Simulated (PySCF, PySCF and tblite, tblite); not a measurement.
# C₇H₉N: conformers and averaged spectra

Aim: find the conformers of C₇H₉N (`CCc1ccccn1`), weigh them, and average their properties.

Programs: PySCF 2.14.0 with density-fitted response routines of our own, and tblite 0.8.0. All values are computed, except where a source is named. Atoms count from 0 throughout.

## (1) The molecule as given

17 atoms, charge 0, multiplicity 1; geometry from: MMFF94s geometry.

Bonds of the start (Å): C0–C1 1.52, C0–H10 1.10, C0–H8 1.09, C0–H9 1.08, C1–C2 1.49, C1–H11 1.11, C1–H12 1.08, C2–C3 1.41, C2–N7 1.36, C3–C4 1.39, C3–H13 1.08, C4–C5 1.38, C4–H14 1.09, C5–C6 1.39, C5–H15 1.08, C6–H16 1.09, C6–N7 1.36.

## (2) GFN2-xTB relaxation, conformer 1

What the job is given:

```
{"job": {"xc": "GFN2-xTB", "basis": "xTB", "kind": "relax"}, "charge": 0, "multiplicity": 1}
C      2.329500     0.890000     0.220800
C      1.645000    -0.465900     0.268600
C      0.163500    -0.361800     0.146200
C     -0.443900    -0.328300    -1.124000
C     -1.828200    -0.213500    -1.192900
C     -2.579100    -0.110300    -0.036200
C     -1.900900    -0.131400     1.172200
N     -0.554300    -0.248700     1.293300
H      2.133900     1.388300    -0.733200
H      3.400000     0.785800     0.341700
H      1.953000     1.545700     1.019000
H      1.885300    -0.958000     1.234300
H      2.043200    -1.118700    -0.499700
H      0.159800    -0.413000    -2.019700
H     -2.320400    -0.184800    -2.167400
H     -3.655800    -0.010500    -0.052700
H     -2.437700    -0.052900     2.119900
```

Started as:

```sh
OMP_NUM_THREADS=1 python ens_run.py task.json out
```

This one command runs the whole study; its stages follow in the order run.

What it wrote:

```text
step      E/eV     max force
  0    -611.80125    1.861
  1    -611.87879    0.422
  2    -611.88751    0.261
  3    -611.89368    0.141
  4    -611.89564    0.124
  5    -611.89727    0.088
  6    -611.89857    0.087
  7    -611.89942    0.066
  8    -611.89980    0.045
  9    -611.90010    0.052
 10    -611.90044    0.057
 11    -611.90073    0.045
 12    -611.90090    0.028
 13    -611.90090    0.028
 14    -611.90097    0.027
 15    -611.90117    0.030
 16    -611.90122    0.027
 17    -611.90133    0.024
 18    -611.90142    0.031
 19    -611.90152    0.032
 20    -611.90161    0.023
 21    -611.90170    0.019
 22    -611.90179    0.028
 23    -611.90188    0.030
 24    -611.90195    0.021
 25    -611.90201    0.017
 26    -611.90206    0.016
 27    -611.90210    0.016
 28    -611.90214    0.015
 29    -611.90217    0.016
 30    -611.90219    0.016
 31    -611.90223    0.017
 32    -611.90228    0.017
 33    -611.90233    0.019
 34    -611.90237    0.018
 35    -611.90242    0.017
 36    -611.90247    0.022
 37    -611.90253    0.019
 38    -611.90259    0.017
 39    -611.90264    0.016
 40    -611.90266    0.016
 41    -611.90268    0.011
 42    -611.90269    0.007
 43    -611.90270    0.006
 44    -611.90271    0.007
 45    -611.90271    0.006
 46    -611.90271    0.004
 47    -611.90272    0.005
 48    -611.90272    0.005
 49    -611.90272    0.005
 50    -611.90273    0.005
 51    -611.90273    0.005
 52    -611.90273    0.005
 53    -611.90274    0.005
 54    -611.90274    0.007
 55    -611.90275    0.008
 56    -611.90275    0.006
 57    -611.90275    0.005
 58    -611.90276    0.004
 59    -611.90276    0.004
 60    -611.90276    0.006
 61    -611.90277    0.006
 62    -611.90277    0.006
 63    -611.90278    0.007
 64    -611.90278    0.007
 65    -611.90279    0.006
 66    -611.90280    0.008
 67    -611.90280    0.010
 68    -611.90281    0.009
 69    -611.90283    0.012
 70    -611.90285    0.018
 71    -611.90289    0.020
 72    -611.90294    0.020
 73    -611.90301    0.019
 74    -611.90307    0.017
 75    -611.90311    0.011
 76    -611.90314    0.012
 77    -611.90316    0.009
 78    -611.90318    0.008
 79    -611.90319    0.005
 80    -611.90319    0.004
 81    -611.90319    0.003
```

The energy fell by 0.102 eV, and the atoms moved 0.07 Å (root mean square).

GFN2-xTB relaxation, conformer 2:

What the job is given:

```
{"job": {"xc": "GFN2-xTB", "basis": "xTB", "kind": "relax"}, "charge": 0, "multiplicity": 1}
C      2.553800     0.511100     0.250700
C      1.572800    -0.559100    -0.229900
C      0.125200    -0.213000    -0.071900
C     -0.849400    -1.124400    -0.487300
C     -2.196600    -0.807100    -0.337800
C     -2.551400     0.428200     0.182800
C     -1.528800     1.291300     0.558100
N     -0.209100     1.001900     0.447800
H      2.417100     1.439300    -0.312800
H      3.574200     0.178600     0.117400
H      2.399700     0.736600     1.312400
H      1.767100    -1.484500     0.350000
H      1.775000    -0.777200    -1.266200
H     -0.554100    -2.093400    -0.894400
H     -2.966400    -1.500600    -0.651200
H     -3.587900     0.715900     0.315300
H     -1.748100     2.268500     0.985500
```

What it wrote:

```text
step      E/eV     max force
  0    -611.77732    1.793
  1    -611.84758    0.422
  2    -611.85652    0.250
  3    -611.86221    0.183
  4    -611.86425    0.133
  5    -611.86587    0.093
  6    -611.86726    0.083
  7    -611.86864    0.087
  8    -611.86949    0.058
  9    -611.87012    0.061
 10    -611.87071    0.073
 11    -611.87132    0.066
 12    -611.87186    0.060
 13    -611.87239    0.057
 14    -611.87308    0.073
 15    -611.87400    0.099
 16    -611.87500    0.089
 17    -611.87583    0.063
 18    -611.87642    0.060
 19    -611.87683    0.040
 20    -611.87683    0.040
 21    -611.87699    0.032
 22    -611.87720    0.033
 23    -611.87731    0.034
 24    -611.87748    0.041
 25    -611.87759    0.034
 26    -611.87769    0.021
 27    -611.87776    0.025
 28    -611.87781    0.018
 29    -611.87784    0.015
 30    -611.87787    0.011
 31    -611.87789    0.011
 32    -611.87791    0.012
 33    -611.87792    0.015
 34    -611.87793    0.010
 35    -611.87794    0.009
 36    -611.87795    0.008
 37    -611.87796    0.010
 38    -611.87798    0.013
 39    -611.87800    0.013
 40    -611.87802    0.011
 41    -611.87804    0.008
 42    -611.87805    0.007
 43    -611.87805    0.007
 44    -611.87806    0.005
 45    -611.87806    0.002
```

Gain 0.101 eV; displacement 0.06 Å root mean square.

## (3) Shieldings, conformer 1: PBE0/pcSseg-1 in chloroform

What the job is given:

```
{"job": {"xc": "PBE0", "basis": "pcSseg-1", "solvent": "chloroform", "kind": "nmr", "pop": true}, "charge": 0, "multiplicity": 1}
C      2.299164     0.885630     0.174232
C      1.639963    -0.486726     0.323209
C      0.152386    -0.373229     0.159045
C     -0.432723    -0.298610    -1.103154
C     -1.805602    -0.158539    -1.197261
C     -2.552343    -0.097472    -0.030386
C     -1.877663    -0.181495     1.176760
N     -0.566728    -0.314838     1.271702
H      2.101765     1.301749    -0.811603
H      3.375305     0.804402     0.307428
H      1.906434     1.570073     0.922179
H      1.850041    -0.883746     1.316436
H      2.043877    -1.169927    -0.426785
H      0.181229    -0.353689    -1.989934
H     -2.287351    -0.099162    -2.163188
H     -3.625627     0.009663    -0.057927
H     -2.409126    -0.142054     2.119338
```

What it wrote:

```text
coarse grid: 14248 points
cycle   1  E = -326.4014534335  dE =  1.263e+00  |g| = 3.855e-01  |ddm| = 3.817e+00
cycle   2  E = -326.4024714588  dE = -1.018e-03  |g| = 4.062e-01  |ddm| = 7.928e-01
cycle   3  E = -326.4412015571  dE = -3.873e-02  |g| = 5.472e-02  |ddm| = 3.545e-01
cycle   4  E = -326.4416139125  dE = -4.124e-04  |g| = 3.144e-02  |ddm| = 5.316e-02
cycle   5  E = -326.4418170762  dE = -2.032e-04  |g| = 7.252e-03  |ddm| = 3.239e-02
cycle   6  E = -326.4418284425  dE = -1.137e-05  |g| = 2.848e-03  |ddm| = 9.532e-03
cycle   7  E = -326.4418304897  dE = -2.047e-06  |g| = 4.763e-04  |ddm| = 2.735e-03
final grid: 137800 points
cycle   8  E = -326.4876542260  dE = -4.268e-05  |g| = 7.816e-03  |ddm| = 4.078e-02
cycle   9  E = -326.4876528381  dE =  1.388e-06  |g| = 8.303e-03  |ddm| = 1.533e-02
cycle  10  E = -326.4876699986  dE = -1.716e-05  |g| = 1.211e-03  |ddm| = 7.872e-03
cycle  11  E = -326.4876703516  dE = -3.530e-07  |g| = 2.835e-04  |ddm| = 1.243e-03
cycle  12  E = -326.4876703695  dE = -1.782e-08  |g| = 7.540e-05  |ddm| = 2.909e-04
cycle  13  E = -326.4876703708  dE = -1.326e-09  |g| = 2.314e-05  |ddm| = 8.519e-05
cycle  14  E = -326.4876703709  dE = -1.155e-10  |g| = 7.319e-06  |ddm| = 2.330e-05
converged SCF energy = -326.4876703709

GIAO shielding tensors (ppm)
atom      isotropic    diamagn.    paramagn.     s11        s22        s33       span
  0 C      167.136     246.800     -79.664    153.427    162.093    185.886     32.459
  1 C      149.160     246.853     -97.693    129.432    144.625    173.424     43.992
  2 C       15.658     256.363    -240.705    -82.192    -19.947    149.112    231.304
  3 C       59.049     255.963    -196.914    -50.404     53.779    173.773    224.177
  4 C       43.061     252.480    -209.419    -72.661     20.023    181.823    254.484
  5 C       60.477     258.132    -197.655    -52.609     53.008    181.031    233.640
  6 C       31.565     250.522    -218.957    -76.969     25.231    146.433    223.402
  7 N      -75.823     332.833    -408.655   -348.649   -159.278    280.459    629.108
  8 H       30.562      30.264       0.298     25.933     29.962     35.790      9.857
  9 H       30.239      27.622       2.617     26.172     26.800     37.745     11.573
 10 H       30.427      29.910       0.517     26.116     29.618     35.547      9.431
 11 H       28.849      30.531      -1.683     24.965     27.601     33.980      9.015
 12 H       28.699      30.671      -1.971     25.336     27.589     33.174      7.838
 13 H       24.068      33.456      -9.388     20.627     22.444     29.134      8.507
 14 H       23.554      30.457      -6.903     20.376     23.560     26.727      6.351
 15 H       24.232      30.112      -5.879     21.644     24.021     27.032      5.388
 16 H       22.851      29.747      -6.896     18.671     23.473     26.408      7.736
```

Wall time 28 s (1 thread of Arm Neoverse V1, shared host); peak memory 0.92 GiB.

This run: HOMO -7.36 eV, LUMO -0.66 eV; dipole 2.43 D.

## (4) Shieldings, conformer 2: PBE0/pcSseg-1 in chloroform

What the job is given:

```
{"job": {"xc": "PBE0", "basis": "pcSseg-1", "solvent": "chloroform", "kind": "nmr", "pop": false}, "charge": 0, "multiplicity": 1}
C      2.498677     0.535997     0.261999
C      1.579465    -0.575039    -0.224886
C      0.121686    -0.232546    -0.084956
C     -0.857666    -1.143072    -0.484210
C     -2.189019    -0.800522    -0.342940
C     -2.507291     0.439752     0.192011
C     -1.463992     1.272865     0.557651
N     -0.189331     0.949621     0.424631
H      2.318727     1.445494    -0.303510
H      3.539521     0.243943     0.143437
H      2.307054     0.748522     1.309613
H      1.774368    -1.493386     0.337112
H      1.783684    -0.793478    -1.277389
H     -0.570840    -2.099437    -0.896499
H     -2.968382    -1.486424    -0.644036
H     -3.533440     0.747490     0.319962
H     -1.650220     2.252250     0.980339
```

What it wrote:

```text
coarse grid: 14248 points
cycle   1  E = -326.3984264815  dE =  1.272e+00  |g| = 3.963e-01  |ddm| = 3.848e+00
cycle   2  E = -326.3975931304  dE =  8.334e-04  |g| = 4.267e-01  |ddm| = 8.206e-01
cycle   3  E = -326.4402431482  dE = -4.265e-02  |g| = 6.020e-02  |ddm| = 3.861e-01
cycle   4  E = -326.4407713959  dE = -5.282e-04  |g| = 3.277e-02  |ddm| = 6.091e-02
cycle   5  E = -326.4409956374  dE = -2.242e-04  |g| = 7.437e-03  |ddm| = 3.506e-02
cycle   6  E = -326.4410078567  dE = -1.222e-05  |g| = 2.902e-03  |ddm| = 9.371e-03
cycle   7  E = -326.4410099901  dE = -2.133e-06  |g| = 4.898e-04  |ddm| = 2.790e-03
final grid: 137800 points
cycle   8  E = -326.4869457470  dE = -4.042e-05  |g| = 7.779e-03  |ddm| = 4.089e-02
cycle   9  E = -326.4869443687  dE =  1.378e-06  |g| = 8.310e-03  |ddm| = 1.555e-02
cycle  10  E = -326.4869612019  dE = -1.683e-05  |g| = 1.334e-03  |ddm| = 8.178e-03
cycle  11  E = -326.4869616113  dE = -4.094e-07  |g| = 2.766e-04  |ddm| = 1.366e-03
cycle  12  E = -326.4869616277  dE = -1.640e-08  |g| = 7.351e-05  |ddm| = 2.843e-04
cycle  13  E = -326.4869616289  dE = -1.203e-09  |g| = 2.370e-05  |ddm| = 7.694e-05
cycle  14  E = -326.4869616290  dE = -1.378e-10  |g| = 5.126e-06  |ddm| = 2.313e-05
converged SCF energy = -326.4869616290

GIAO shielding tensors (ppm)
atom      isotropic    diamagn.    paramagn.     s11        s22        s33       span
  0 C      174.700     245.242     -70.541    170.924    174.375    178.803      7.879
  1 C      154.179     248.545     -94.366    138.753    148.894    174.892     36.139
  2 C       19.461     256.625    -237.165    -81.043    -10.593    150.018    231.061
  3 C       57.291     254.974    -197.682    -51.805     53.572    170.107    221.912
  4 C       44.221     252.454    -208.232    -71.577     22.470    181.770    253.347
  5 C       60.652     258.223    -197.570    -52.212     54.482    179.688    231.899
  6 C       31.913     250.054    -218.142    -77.584     26.870    146.452    224.036
  7 N      -73.118     333.162    -406.280   -358.687   -160.842    300.174    658.862
  8 H       30.128      29.772       0.356     25.784     28.297     36.303     10.520
  9 H       30.508      26.981       3.528     25.570     28.424     37.530     11.960
 10 H       30.128      29.757       0.371     25.776     28.313     36.296     10.520
 11 H       28.581      30.496      -1.915     23.020     29.095     33.627     10.608
 12 H       28.579      30.521      -1.941     23.025     29.090     33.623     10.598
 13 H       24.046      32.845      -8.799     20.451     22.605     29.083      8.632
 14 H       23.602      30.052      -6.450     20.362     23.760     26.684      6.322
 15 H       24.238      30.123      -5.885     21.557     24.056     27.101      5.544
 16 H       22.786      30.243      -7.457     18.374     23.301     26.685      8.311
```

Run time: 24 s. Hardware: 1 thread of Arm Neoverse V1, shared host; peak memory 0.95 GiB.

In short: HOMO -7.32 eV, LUMO -0.60 eV; dipole 2.41 D.

(Part 1 of 2 ends here.)
